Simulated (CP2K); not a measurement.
# AlSiH4SF (SMILES [F][AlH][S][SiH3]) at MNDOD

Aim: the vertical electron affinity of AlSiH4SF at MNDOD, from 2 runs. 

Program for the calculation: CP2K 2026.2.

9 further runs of the same task are left out: 3 that didn't finish, 6 set aside as unsound or not needed.

**1. The system as given**

The species is AlSiH4SF (8 atoms), meant as a singlet with charge 0. As SMILES, `[F][AlH][S][SiH3]`. Geometry: a GFN2-xTB relaxation, a rough one for these elements and not checked as a minimum. This is one conformer, not always the lowest.

Bond lengths: F1–Al2 1.648 Å, Al2–S3 2.180 Å, S3–Si4 2.166 Å, Al2–H5 1.514 Å, Si4–H6 1.460 Å, Si4–H7 1.454 Å, Si4–H8 1.460 Å. Angles: F1–Al2–S3 125.5°, Al2–S3–Si4 104.2°, F1–Al2–H5 114.1°, S3–Al2–H5 120.4°, S3–Si4–H6 109.8°, S3–Si4–H7 101.6°, S3–Si4–H8 108.9°, H6–Si4–H7 112.8°, H6–Si4–H8 110.5°, H7–Si4–H8 112.7°.

**2. A single-point energy at MNDOD**

Contents of molecule.inp:

```
&GLOBAL
  PROJECT molecule
  RUN_TYPE ENERGY
  PRINT_LEVEL MEDIUM
&END

&FORCE_EVAL
  METHOD QUICKSTEP
  &DFT
    &QS
      METHOD MNDOD
      EPS_DEFAULT 1.0E-10
      &SE
        &COULOMB
          CUTOFF [angstrom] 50
          RC_RANGE [angstrom] 0
        &END
        &EXCHANGE
          CUTOFF [angstrom] 50
          RC_RANGE [angstrom] 0
        &END
      &END
    &END
    &POISSON
      PERIODIC NONE
      POISSON_SOLVER ANALYTIC
    &END
    &SCF
      SCF_GUESS ATOMIC
      EPS_SCF 1.0E-06
      MAX_SCF 150
      &DIAGONALIZATION
        ALGORITHM STANDARD
      &END
      &MIXING
        METHOD DIRECT_P_MIXING
        ALPHA 0.4
      &END
    &END
    &PRINT
      &MOMENTS
        PERIODIC F
        REFERENCE COM
        MAX_MOMENT 1
      &END
      &MO ON
        ENERGIES T
        OCCUPATION_NUMBERS T
        NDIGITS 6
        &EACH
          QS_SCF 0
        &END
        ADD_LAST NUMERIC
      &END
      &HIRSHFELD OFF
      &END
    &END
  &END
  &SUBSYS
    &CELL
      ABC 15.8 16.5 14.6
      PERIODIC NONE
    &END
    &COORD
      F      1.995970     1.879730     1.310130
      Al     1.497210     1.148830    -0.080410
      S      0.975130    -0.958280    -0.285590
      Si    -1.165320    -1.010780     0.041040
      H      1.439810     2.073670    -1.277910
      H     -1.476380    -0.490400     1.369110
      H     -1.445280    -2.431860    -0.087450
      H     -1.821140    -0.210900    -0.988920
    &END
    &TOPOLOGY
      &CENTER_COORDINATES
      &END
    &END
  &END
&END
```

The run is started by

```
$ OMP_NUM_THREADS=1 cp2k.psmp molecule.inp > molecule.out
```

Standard output:

```text
CP2K| version string:                                       CP2K version 2026.2
 CP2K| Input file name                                              molecule.inp

 GLOBAL| Basis set file name                                           BASIS_SET
 GLOBAL| Potential file name                                           POTENTIAL
 GLOBAL| Coordinate file name                                      __STD_INPUT__
 GLOBAL| Method name                                                        CP2K
 GLOBAL| Project name                                                   molecule
 GLOBAL| Run type                                                         ENERGY
 GLOBAL| FFT library                                                       FFTW3
 GLOBAL| Diagonalization library                                       ScaLAPACK
 GLOBAL| Global print level                                               MEDIUM
 GLOBAL| Total number of message passing processes                             1
 GLOBAL| Number of threads for this process                                    1
 GLOBAL| CPU model name                          Intel(R) Xeon(R) Platinum 8488C

 CELL| Volume [angstrom^3]:                                          3806.220000
 CELL| Vector a [angstrom]:      15.800     0.000     0.000   |a| =    15.800000
 CELL| Vector b [angstrom]:       0.000    16.500     0.000   |b| =    16.500000
 CELL| Vector c [angstrom]:       0.000     0.000    14.600   |c| =    14.600000
 CELL| Angle (b,c), alpha [degree]:                                    90.000000
 CELL| Angle (a,c), beta  [degree]:                                    90.000000
 CELL| Angle (a,b), gamma [degree]:                                    90.000000
 CELL| Numerically orthorhombic:                                             YES
 CELL| Periodicity                                                          NONE

 GENERATE|  Preliminary Number of Bonds generated:                             0
 GENERATE|  Achieved consistency in connectivity generation.

                                   2008 - 2015

 SEMIEMPIRICAL|                             Coulomb Integral cutoff/taper values
 SEMIEMPIRICAL| Cutoff [a.u.]                                             94.486
 SEMIEMPIRICAL| Taper  [a.u.]                                             94.486
 SEMIEMPIRICAL| Range  [a.u.]                                              0.000

 SEMIEMPIRICAL|                            Exchange Integral cutoff/taper values
 SEMIEMPIRICAL| Cutoff [a.u.]                                             94.486
 SEMIEMPIRICAL| Taper  [a.u.]                                             94.486
 SEMIEMPIRICAL| Range  [a.u.]                                              0.000

 ATOMIC KIND INFORMATION

  1. Atomic kind: F                                     Number of atoms:       1

     Orbital Basis Set                                           Fluorine_STO-6G

       Number of orbital shell sets:                                           2
       Number of orbital shells:                                               2
       Number of primitive Cartesian functions:                               12
       Number of Cartesian basis functions:                                    4
       Number of spherical basis functions:                                    4
       Norm type:                                                              2

     AE Potential information for                                       Fluorine
       Gaussian exponent of the core charge distribution:               3.858025
       Electronic configuration (s p d ...):                       2   5   0   0

  2. Atomic kind: Al                                    Number of atoms:       1

     Orbital Basis Set                                          Aluminium_STO-6G

       Number of orbital shell sets:                                           3
       Number of orbital shells:                                               3
       Number of primitive Cartesian functions:                               18
       Number of Cartesian basis functions:                                   10
       Number of spherical basis functions:                                    9
       Norm type:                                                              2

     AE Potential information for                                      Aluminium
       Gaussian exponent of the core charge distribution:               1.436369
       Electronic configuration (s p d ...):                       2   1   0   0

  3. Atomic kind: S                                     Number of atoms:       1

     Orbital Basis Set                                             Sulfur_STO-6G

       Number of orbital shell sets:                                           3
       Number of orbital shells:                                               3
       Number of primitive Cartesian functions:                               18
       Number of Cartesian basis functions:                                   10
       Number of spherical basis functions:                                    9
       Norm type:                                                              2

     AE Potential information for                                         Sulfur
       Gaussian exponent of the core charge distribution:               1.922338
       Electronic configuration (s p d ...):                       2   4   0   0

  4. Atomic kind: Si                                    Number of atoms:       1

     Orbital Basis Set                                            Silicon_STO-6G

       Number of orbital shell sets:                                           3
       Number of orbital shells:                                               3
       Number of primitive Cartesian functions:                               18
       Number of Cartesian basis functions:                                   10
       Number of spherical basis functions:                                    9
       Norm type:                                                              2

     AE Potential information for                                        Silicon
       Gaussian exponent of the core charge distribution:               1.623245
       Electronic configuration (s p d ...):                       2   2   0   0

  5. Atomic kind: H                                     Number of atoms:       4

     Orbital Basis Set                                           Hydrogen_STO-6G

       Number of orbital shell sets:                                           1
       Number of orbital shells:                                               1
       Number of primitive Cartesian functions:                                6
       Number of Cartesian basis functions:                                    1
       Number of spherical basis functions:                                    1
       Norm type:                                                              2

     AE Potential information for                                       Hydrogen
       Gaussian exponent of the core charge distribution:              12.500000
       Electronic configuration (s p d ...):                       1   0   0   0

 MOLECULE KIND INFORMATION

 All atoms are their own molecule, skipping detailed information

 TOTAL NUMBERS AND MAXIMUM NUMBERS

  Total number of            - Atomic kinds:                                   5
                             - Atoms:                                          8
                             - Shell sets:                                    15
                             - Shells:                                        15
                             - Primitive Cartesian functions:                 90
                             - Cartesian basis functions:                     38
                             - Spherical basis functions:                     35

  Maximum angular momentum of the orbital basis functions:                     2

 MODULE QUICKSTEP: ATOMIC COORDINATES IN ANGSTROM

   Atom Kind Element         X             Y             Z       Z(eff)     Mass
      1    1 F     9      9.808555     10.308825      8.564530   7.0000  18.9984
      2    2 Al   13      9.309795      9.577925      7.173990   3.0000  26.9815
      3    3 S    16      8.787715      7.470815      6.968810   6.0000  32.0650
      4    4 Si   14      6.647265      7.418315      7.295440   4.0000  28.0855
      5    5 H     1      9.252395     10.502765      5.976490   1.0000   1.0079
      6    5 H     1      6.336205      7.938695      8.623510   1.0000   1.0079
      7    5 H     1      6.367305      5.997235      7.166950   1.0000   1.0079
      8    5 H     1      5.991445      8.218195      6.265480   1.0000   1.0079

 SCF PARAMETERS         Density guess:                                    ATOMIC
                        --------------------------------------------------------
                        max_scf:                                             150
                        max_scf_history:                                       0
                        max_diis:                                              4
                        --------------------------------------------------------
                        eps_scf:                                        1.00E-06
                        eps_scf_history:                                0.00E+00
                        eps_diis:                                       1.00E-01
                        eps_eigval:                                     1.00E-05
                        --------------------------------------------------------
                        level_shift [a.u.]:                             0.000000
                        --------------------------------------------------------
                        Mixing method:                           DIRECT_P_MIXING
                        --------------------------------------------------------
                        No outer SCF

 PW_GRID| Information for grid number                                          1
 PW_GRID| Cutoff [a.u.]                                                      1.0
 PW_GRID| spherical cutoff:                                                   NO
 PW_GRID|   Bounds   1             -7       7                Points:          15
 PW_GRID|   Bounds   2             -7       7                Points:          15
 PW_GRID|   Bounds   3             -7       7                Points:          15
 PW_GRID| Volume element (a.u.^3)   7.611         Volume (a.u.^3)     25685.6461
 PW_GRID| Grid span                                                    FULLSPACE

 POISSON| Solver                                                        ANALYTIC
 POISSON| Periodicity                                                       NONE

 Extrapolation method: initial_guess

 Number of electrons:                                                         24
 Number of occupied orbitals:                                                 12
 Number of molecular orbitals:                                                12

 Number of orbital functions:                                                 35
 Number of independent orbital functions:                                     35

 SCF WAVEFUNCTION OPTIMIZATION

  Step     Update method      Time    Convergence         Total energy    Change
  ------------------------------------------------------------------------------
     1 P_Mix/Diag. 0.40E+00    0.0     0.77390003       -27.3146933819 -2.73E+01
     2 P_Mix/Diag. 0.40E+00    0.0     0.45640301       -28.7825139413 -1.47E+00
     3 P_Mix/Diag. 0.40E+00    0.0     0.26831744       -29.8463536390 -1.06E+00
     4 P_Mix/Diag. 0.40E+00    0.0     0.15686071       -30.5596328101 -7.13E-01
     5 P_Mix/Diag. 0.40E+00    0.0     0.09093777       -31.0185010464 -4.59E-01
     6 DIIS/Diag.  0.69E-02    0.0     0.07807821       -31.3067447850 -2.88E-01
     7 DIIS/Diag.  0.17E-02    0.0     0.00086299       -31.7643518006 -4.58E-01
     8 DIIS/Diag.  0.15E-02    0.0     0.01633907       -31.7643583035 -6.50E-06
     9 DIIS/Diag.  0.34E-02    0.0     0.01209137       -31.7642173518  1.41E-04
    10 DIIS/Diag.  0.26E-03    0.0     0.00059682       -31.7643806415 -1.63E-04
    11 DIIS/Diag.  0.14E-03    0.0     0.00047031       -31.7643812011 -5.60E-07
    12 DIIS/Diag.  0.68E-04    0.0     0.00028324       -31.7643813988 -1.98E-07
    13 DIIS/Diag.  0.97E-05    0.0     0.00002750       -31.7643814424 -4.36E-08
    14 DIIS/Diag.  0.28E-05    0.0     0.00001047       -31.7643814432 -8.12E-10
    15 DIIS/Diag.  0.51E-06    0.0     0.00000186       -31.7643814434 -1.26E-10
    16 DIIS/Diag.  0.20E-06    0.0     0.00000030       -31.7643814434 -3.14E-12

  *** SCF run converged in    16 steps ***

  Core-core repulsion energy [eV]:                           1110.36086807141828
  Core Hamiltonian energy [eV]:                             -1409.98509884064674
  Two-electron integral energy [eV]:                        -1129.45709130446198
  Electronic energy [eV]:                                   -1974.71364449287785

  Total energy [eV]:                                         -864.35277642145957

  Atomic reference energy [eV]:                               858.14236460682707
  Heat of formation [kcal/mol]:                              -143.21551005406272

 MO| EIGENVALUES AND OCCUPATION NUMBERS
 MO|
 MO|  Index      Eigenvalue [a.u.]        Eigenvalue [eV]             Occupation
 MO|      1              -1.646313             -44.798449               2.000000
 MO|      2              -0.791215             -21.530065               2.000000
 MO|      3              -0.675624             -18.384666               2.000000
 MO|      4              -0.624008             -16.980114               2.000000
 MO|      5              -0.606329             -16.499055               2.000000
 MO|      6              -0.600802             -16.348665               2.000000
 MO|      7              -0.531531             -14.463684               2.000000
 MO|      8              -0.524574             -14.274375               2.000000
 MO|      9              -0.506701             -13.788043               2.000000
 MO|     10              -0.469806             -12.784066               2.000000
 MO|     11              -0.413698             -11.257298               2.000000
 MO|     12              -0.403581             -10.981991               2.000000
 MO| Sum:                                                              24.000000
 MO| E(Fermi):           -0.403581 a.u.        -10.981991 eV

 POPULATION ANALYSIS

  # Atom   Element   Kind        Atomic population                    Net charge
       1      F         1                 7.257772                     -0.257772
       2      Al        2                 2.330923                      0.669077
       3      S         3                 6.406363                     -0.406363
       4      Si        4                 3.008177                      0.991823
       5      H         5                 1.248743                     -0.248743
       6      H         5                 1.254875                     -0.254875
       7      H         5                 1.240380                     -0.240380
       8      H         5                 1.252766                     -0.252766
 # Total charge                          24.000000                      0.000000

 SE_DIPOLE| Dipole type                                             non-periodic
 SE_DIPOLE| Moment [a.u.]           0.47726489       0.07834576      -0.07527132
 SE_DIPOLE| Moment [Debye]          1.21308624       0.19913504      -0.19132059
 SE_DIPOLE| Derivative [a.u.]       0.00000000       0.00000000       0.00000000

 ENERGY| Total FORCE_EVAL ( QS ) energy [hartree]            -31.764381443364297

 MEMORY| Estimated peak process memory [MiB]                                 188

 -------------------------------------------------------------------------------
 ----                             MULTIGRID INFO                            ----
 -------------------------------------------------------------------------------
 total grid count     :          5256              cutoff [a.u.]            1.00

 -------------------------------------------------------------------------------
 -                                                                             -
 -                                T I M I N G                                  -
 -                                                                             -
 -------------------------------------------------------------------------------
 SUBROUTINE                       CALLS  ASD         SELF TIME        TOTAL TIME
                                MAXIMUM       AVERAGE  MAXIMUM  AVERAGE  MAXIMUM
 CP2K                                 1  1.0    0.009    0.009    0.111    0.111
 qs_energies                          1  2.0    0.000    0.000    0.087    0.087
 scf_env_do_scf                       1  3.0    0.000    0.000    0.083    0.083
 scf_env_do_scf_inner_loop           16  4.0    0.003    0.003    0.083    0.083
 qs_scf_new_mos                      16  5.0    0.001    0.001    0.058    0.058
 calculate_dm_sparse                 16  6.0    0.000    0.000    0.024    0.024
 cp_dbcsr_plus_fm_fm_t               16  7.0    0.000    0.000    0.024    0.024
 dbcsr_multiply_generic              16  8.0    0.001    0.001    0.019    0.019
 qs_ks_update_qs_env                 16  5.0    0.000    0.000    0.019    0.019
 rebuild_ks_matrix                   16  6.0    0.000    0.000    0.018    0.018
 build_se_fock_matrix                16  7.0    0.000    0.000    0.018    0.018
 eigensolver_simple                  16  6.0    0.001    0.001    0.013    0.013
 cp_fm_syevd                         16  7.0    0.000    0.000    0.012    0.012
 qs_init_subsys                       1  2.0    0.002    0.002    0.011    0.011
 build_fock_matrix_coulomb           16  8.0    0.004    0.004    0.011    0.011
 -------------------------------------------------------------------------------

 -------------------------------------------------------------------------------
```

Run time: 1.2 s. Hardware: 1 thread of Intel Xeon Platinum 8488C (Sapphire Rapids), shared host; peak memory 0.19 GiB.

(Part 1 of 2 ends here.)
